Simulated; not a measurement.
## Molecular dynamics of Na$_{7}$C$_{4}$O$_{12}$, charge -1

Input:

```yaml
accuracy: low
crystal:
  lattice:
    - [-9.0092, 0.0, 0.0]
    - [0.0, -5.29745, 0.0]
    - [-1.202558, 0.0, 5.990999]
  atoms:
    - { symbol: Na, position: [0.5, 0.5, 0.0] }
    - { symbol: Na, position: [0.82945, 0.5, 0.74801] }
    - { symbol: Na, position: [0.17055, 0.5, 0.25199] }
    - { symbol: C, position: [0.83554, 0.5, 0.24914] }
    - { symbol: C, position: [0.16446, 0.5, 0.75086] }
    - { symbol: O, position: [0.89841, 0.70616, 0.28535] }
    - { symbol: O, position: [0.10159, 0.70616, 0.71465] }
    - { symbol: O, position: [0.10159, 0.29384, 0.71465] }
    - { symbol: O, position: [0.89841, 0.29384, 0.28535] }
    - { symbol: O, position: [0.71013, 0.5, 0.17757] }
    - { symbol: O, position: [0.28987, 0.5, 0.82243] }
    - { symbol: Na, position: [0.0, 0.0, 0.0] }
    - { symbol: Na, position: [0.0, 0.0, 0.5] }
    - { symbol: Na, position: [0.32945, 0.0, 0.74801] }
    - { symbol: Na, position: [0.67055, 0.0, 0.25199] }
    - { symbol: C, position: [0.33554, 0.0, 0.24914] }
    - { symbol: C, position: [0.66446, 0.0, 0.75086] }
    - { symbol: O, position: [0.39841, 0.20616, 0.28535] }
    - { symbol: O, position: [0.60159, 0.20616, 0.71465] }
    - { symbol: O, position: [0.60159, 0.79384, 0.71465] }
    - { symbol: O, position: [0.39841, 0.79384, 0.28535] }
    - { symbol: O, position: [0.21013, 0.0, 0.17757] }
    - { symbol: O, position: [0.78987, 0.0, 0.82243] }
total_charge: -1
basis:
  ecutwfc: 420.0
kpoints:
  mp_grid: { grid: [1, 2, 2] }
hamiltonian:
  xc: pbe
scf:
  occupations: { method: fermi_dirac, width: 0.05 }
  lower_state_search: "off"
md:
  timestep: 1
  n_steps: 110
  ensemble: nve
  temperature: 1400.0
  initial_velocities: maxwell_boltzmann
  seed: 358560
```

Command:

```bash
$ dft run input.yaml --threads 1 --pin off --max-ram 3072MiB --backend cpu --events-out ev --progress --plain --runs-dir out
```

It starts from an unrelaxed structure (largest force component 2.02 eV/Å).

Output, in part (step lines):

```
md step     0: t =     0.00 fs  T =  1400.0 K  F+E_penalty+E_count = -18222.59132687 eV  E_kin = 3.981208 eV  conserved = -18218.61011890 eV  (10 SCF iters)
md step     1: t =     1.00 fs  T =  1390.9 K  F+E_penalty+E_count = -18222.56506955 eV  E_kin = 3.955298 eV  conserved = -18218.60977109 eV  (9 SCF iters)
md step     2: t =     2.00 fs  T =  1343.6 K  F+E_penalty+E_count = -18222.42835472 eV  E_kin = 3.820851 eV  conserved = -18218.60750395 eV  (9 SCF iters)
md step     3: t =     3.00 fs  T =  1270.2 K  F+E_penalty+E_count = -18222.21608705 eV  E_kin = 3.612158 eV  conserved = -18218.60392914 eV  (9 SCF iters)
md step     4: t =     4.00 fs  T =  1189.7 K  F+E_penalty+E_count = -18221.98347354 eV  E_kin = 3.383266 eV  conserved = -18218.60020802 eV  (9 SCF iters)
md step     5: t =     5.00 fs  T =  1121.8 K  F+E_penalty+E_count = -18221.78784803 eV  E_kin = 3.190153 eV  conserved = -18218.59769478 eV  (6 SCF iters)
md step     6: t =     6.00 fs  T =  1079.9 K  F+E_penalty+E_count = -18221.66801693 eV  E_kin = 3.070802 eV  conserved = -18218.59721541 eV  (4 SCF iters)
md step     7: t =     7.00 fs  T =  1066.6 K  F+E_penalty+E_count = -18221.63157847 eV  E_kin = 3.032979 eV  conserved = -18218.59859943 eV  (4 SCF iters)
[... lines left out ...]
md step   110: t =   110.00 fs  T =   783.6 K  F+E_penalty+E_count = -18220.82943813 eV  E_kin = 2.228466 eV  conserved = -18218.60097234 eV  (9 SCF iters)
```

The steps, from the saved trajectory:

```csv
time (fs),T (K),potential energy less start (eV),conserved less start (meV/atom)
0.0,1400,0.000,0.00
3.0,1270,0.375,0.27
6.0,1080,0.923,0.56
9.0,1092,0.884,0.31
12.0,1090,0.888,0.23
15.0,968,1.239,0.41
18.0,909,1.409,0.58
21.0,1055,0.988,0.33
24.0,1174,0.645,0.12
27.0,1045,1.015,0.19
30.0,778,1.780,0.55
33.0,728,1.921,0.47
36.0,824,1.640,0.13
39.0,754,1.843,0.31
42.0,679,2.063,0.51
45.0,759,1.829,0.24
48.0,760,1.826,0.26
51.0,656,2.124,0.40
54.0,598,2.292,0.52
57.0,699,2.002,0.36
60.0,800,1.709,0.11
63.0,675,2.066,0.20
66.0,496,2.586,0.72
69.0,694,2.011,0.22
72.0,869,1.512,0.06
75.0,770,1.800,0.39
78.0,681,2.056,0.50
81.0,714,1.960,0.34
84.0,733,1.904,0.32
87.0,697,2.008,0.37
90.0,674,2.075,0.45
93.0,767,1.809,0.43
96.0,940,1.312,0.16
99.0,974,1.219,0.31
102.0,971,1.227,0.35
105.0,973,1.219,0.24
108.0,877,1.496,0.32
```

All steps were run. The conserved energy stayed within 0.72 meV per atom of its start (net change 0.4 meV per atom), so the integration is sound. The temperature averaged 0.55 of the 1400 K drawn at the start: a run that starts near a minimum puts about half its kinetic energy into the potential. A run of 0.11 ps of so small a system gives no equilibrium averages. Limits of this set-up: coarse k mesh, low accuracy level, charged cell in a uniform background, uncorrected.

Mean squared displacements from the first frame to the last, about the centre of mass: Na 0.20 Å², C 0.20 Å², O 0.38 Å².

Last frame:

```xyz
23
Lattice="-9.0092 0.0000 0.0000 0.0000 -5.2975 0.0000 -1.2026 0.0000 5.9910" Properties=species:S:1:pos:R:3
Na -4.464 -2.755 -0.271
Na -8.223 -2.853 3.986
Na -2.131 -3.146 1.866
C -7.948 -1.988 1.185
C -2.191 -2.616 4.831
O -8.789 -2.765 1.836
O -1.368 -3.461 4.285
O -2.333 -1.357 4.420
O -8.026 -0.748 1.603
O -6.938 -2.481 0.447
O -3.203 -3.184 5.537
Na -0.182 0.292 0.012
Na -0.595 -0.140 2.983
Na -4.054 -0.121 4.340
Na -5.992 -0.285 1.894
C -3.244 -0.296 1.522
C -6.939 0.086 4.493
O -4.025 -1.381 1.347
O -6.306 -1.083 4.152
O -6.169 -4.159 4.498
O -3.888 -4.492 1.857
O -1.936 -0.222 1.452
O -8.206 0.009 4.716
```

Run time: 6.8 min on 1 thread of Arm Neoverse V2 (shared host), peak memory 0.58 GiB.
